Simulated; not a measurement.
# SnPtSe3: a trial structure relaxed, part 4 of 4

The task: take a trial cell of SnPtSe3 to zero force and stress.

DFT PBE, scalar-relativistic, plane waves, PAW. The steps go on from the part before.

### 7 Variant: xc revpbe, ecutwfc left out

The input, input.yaml:

```yaml
crystal:
  lattice:
    - [5.9435492007, 0.0, 0.0]
    - [-2.9717746004, 5.1472645964, 0.0]
    - [0.0, 0.0, 5.0974315931]
  atoms:
    - { symbol: Sn, position: [0.0, 0.0, 0.0] }
    - { symbol: Pt, position: [0.0, 0.0, 0.5] }
    - { symbol: Se, position: [0.4458047763, 0.0, 0.0] }
    - { symbol: Se, position: [0.0, 0.4458047763, 0.0] }
    - { symbol: Se, position: [0.5541952237, 0.5541952237, 0.0] }
kpoints:
  mp_grid: { grid: [6, 6, 8] }
hamiltonian:
  xc: revpbe
scf:
  occupations: { method: gaussian, width: 0.1 }
output:
  forces: true
  eigenvalues: true
  stress: true
```

The run is started by

```console
$ dft run input.yaml --threads 1 --pin off --max-ram 2560MiB --backend cpu --events-out ev --progress --plain --runs-dir out
```

Output, shortened:

```text
Warning: RAYON_NUM_THREADS=1 ignored (pool sized by the plan → 1); use --threads N
[...]
Pseudopotentials: kind: paw
Pseudopotential: Sn, paw, valence charge 14, recommended cutoff 420 eV (normal), Sn.paw
Pseudopotential: Pt, paw, valence charge 18, recommended cutoff 420 eV (normal), Pt.paw
Pseudopotential: Se, paw, valence charge 16, recommended cutoff 420 eV (normal), Se.paw
Functional definition: revPBE
[...]
Crystal: 5 atoms, lattice volume = 155.946 Å³
[...]
  atom   2  Pt    -0.00000000    -0.00000000     0.00000000
  atom   3  Se     0.02673749     0.00000000     0.00000000
  atom   4  Se    -0.01336875     0.02315535     0.00000000
  atom   5  Se    -0.01336875    -0.02315535     0.00000000
[...]
--- Stress (GPa, compression-positive) ---
        1.109879      -0.000000       0.000000
       -0.000000       1.109879       0.000000
        0.000000       0.000000       1.208579
  P = ⅓ Tr σ = 1.1428 GPa (11.428 kbar)
--- Band table (eV; the first three rows and the last of 35) ---
[...]
```

Run time: 21 s. Hardware: 1 thread of Intel Xeon Platinum 8259CL at 2.50GHz (Skylake/Cascade Lake), shared host; peak memory 0.56 GiB.

```
    run     ending   energy change  pressure (GPa)  gap (eV)  force (eV/Å)  cycles  time
 step 6  converged               -             0.0      0.00          0.00       -  92 s
variant  converged  not comparable             1.1      0.00          0.03       8  21 s
```

A change of functional puts the total energy on another scale; the pressure goes from 0.0 to 1.1 GPa and the largest force goes from 0.00 to 0.03 eV/Å. At this fixed cell a higher pressure means that this functional prefers a larger volume than the reference.

### 8 What came out

The summary covers parts 1 to 4. Changes of volume or cell count from the first structure of part 1.

| quantity | value |
| --- | --- |
| symmetry at the end (tolerance 0.05 Å) | space group P-62m (No. 189) |
| conventional cell | a = 5.944 Å, b = 5.944 Å, c = 5.097 Å, α = 90.00°, β = 90.00°, γ = 120.00° |
| volume | 31.19 Å³/atom |
| energy over the elements, grey Sn | +0.64 eV/atom |
| gap on the mesh | none (metal) |

What this shows: The space group P-62m (No. 189) is kept, and the volume per atom grows by 79.7 % from the first guess. With a positive formation energy it can't be a ground state. No finished test with a distortion of lower symmetry is shown, so the end may be a saddle point. Spin-orbit coupling is left out for Pt. Where forces pass 15 eV/Å atoms stand far too close, the PAW spheres overlap strongly and those numbers are rough. Other magnetic orders were not searched.
